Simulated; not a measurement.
# Ag2PdO2: the cost of one run

Method: DFT PBE, scalar-relativistic, plane waves, PAW.

3 further runs of the same task are left out: 3 set aside as unsound or not needed.

### Step 1. The system as given

The structure is trigonal, space group P-3m1 (No. 164). Conventional cell: a = 3.690 Å, b = 3.690 Å, c = 6.062 Å, α = 90.00°, β = 90.00°, γ = 120.00°. Around Ag (site symmetry 3m) lie 4 O at 2.24 to 2.32 Å. Around Pd (site symmetry -3m) lie 6 O at 2.62 Å. Around O (site symmetry 3m) lie 4 Ag at 2.24 to 2.32 Å and 3 Pd at 2.62 Å.

Structure file:

```
Ag Pd O
1.0
     3.68969    0.00000    0.00000
    -1.84484    3.19536    0.00000
     0.00000    0.00000    6.06163
Ag Pd O
2 1 2
Direct
  0.33333 0.66667 0.63420
  0.66667 0.33333 0.36580
  0.00000 0.00000 0.00000
  0.33333 0.66667 0.25070
  0.66667 0.33333 0.74930
```

This is candidate A: CaMg2As2 type (P-3m1, No. 164).

(A quick probe on a coarse mesh, which set the mesh and smearing, is not shown.)

### Step 3. Coarse relaxation (candidate A)

input.yaml reads:

```yaml
crystal:
  lattice:
    - [3.6896867142, 0.0, 0.0]
    - [-1.844843357, 3.1953624265, 0.0]
    - [0.0, 0.0, 6.061628326]
  atoms:
    - { symbol: Ag, position: [0.3333333333, 0.6666666667, 0.6342] }
    - { symbol: Ag, position: [0.6666666667, 0.3333333333, 0.3658] }
    - { symbol: Pd, position: [0.0, 0.0, 0.0], spin: 0.73 }
    - { symbol: O, position: [0.3333333333, 0.6666666667, 0.2507], spin: 0.26 }
    - { symbol: O, position: [0.6666666667, 0.3333333333, 0.7493], spin: 0.26 }
basis:
  ecutwfc: 420
kpoints:
  mp_grid: { grid: [6, 6, 4] }
hamiltonian:
  xc: pbe
scf:
  occupations: { method: gaussian, width: 0.1 }
  lower_state_search: "off"
output:
  forces: true
  stress: true
  eigenvalues: true
  populations: true
magnetization:
  spin_polarized: true
relax:
  adjacent_minimum: "off"
  f_tol: 0.04
  max_steps: 70
  cell: { stress_tol: 0.4 }
```

The run is started by

```
dft run input.yaml --threads 1 --pin off --max-ram 2560MiB --backend cpu --events-out ev --progress --plain --runs-dir out
```

**Question.** How long does this run take on 1 thread of AMD EPYC 9R45 (Zen 5), shared host, and how much memory does it need?

About 59 s, with a peak of 0.5 GiB.
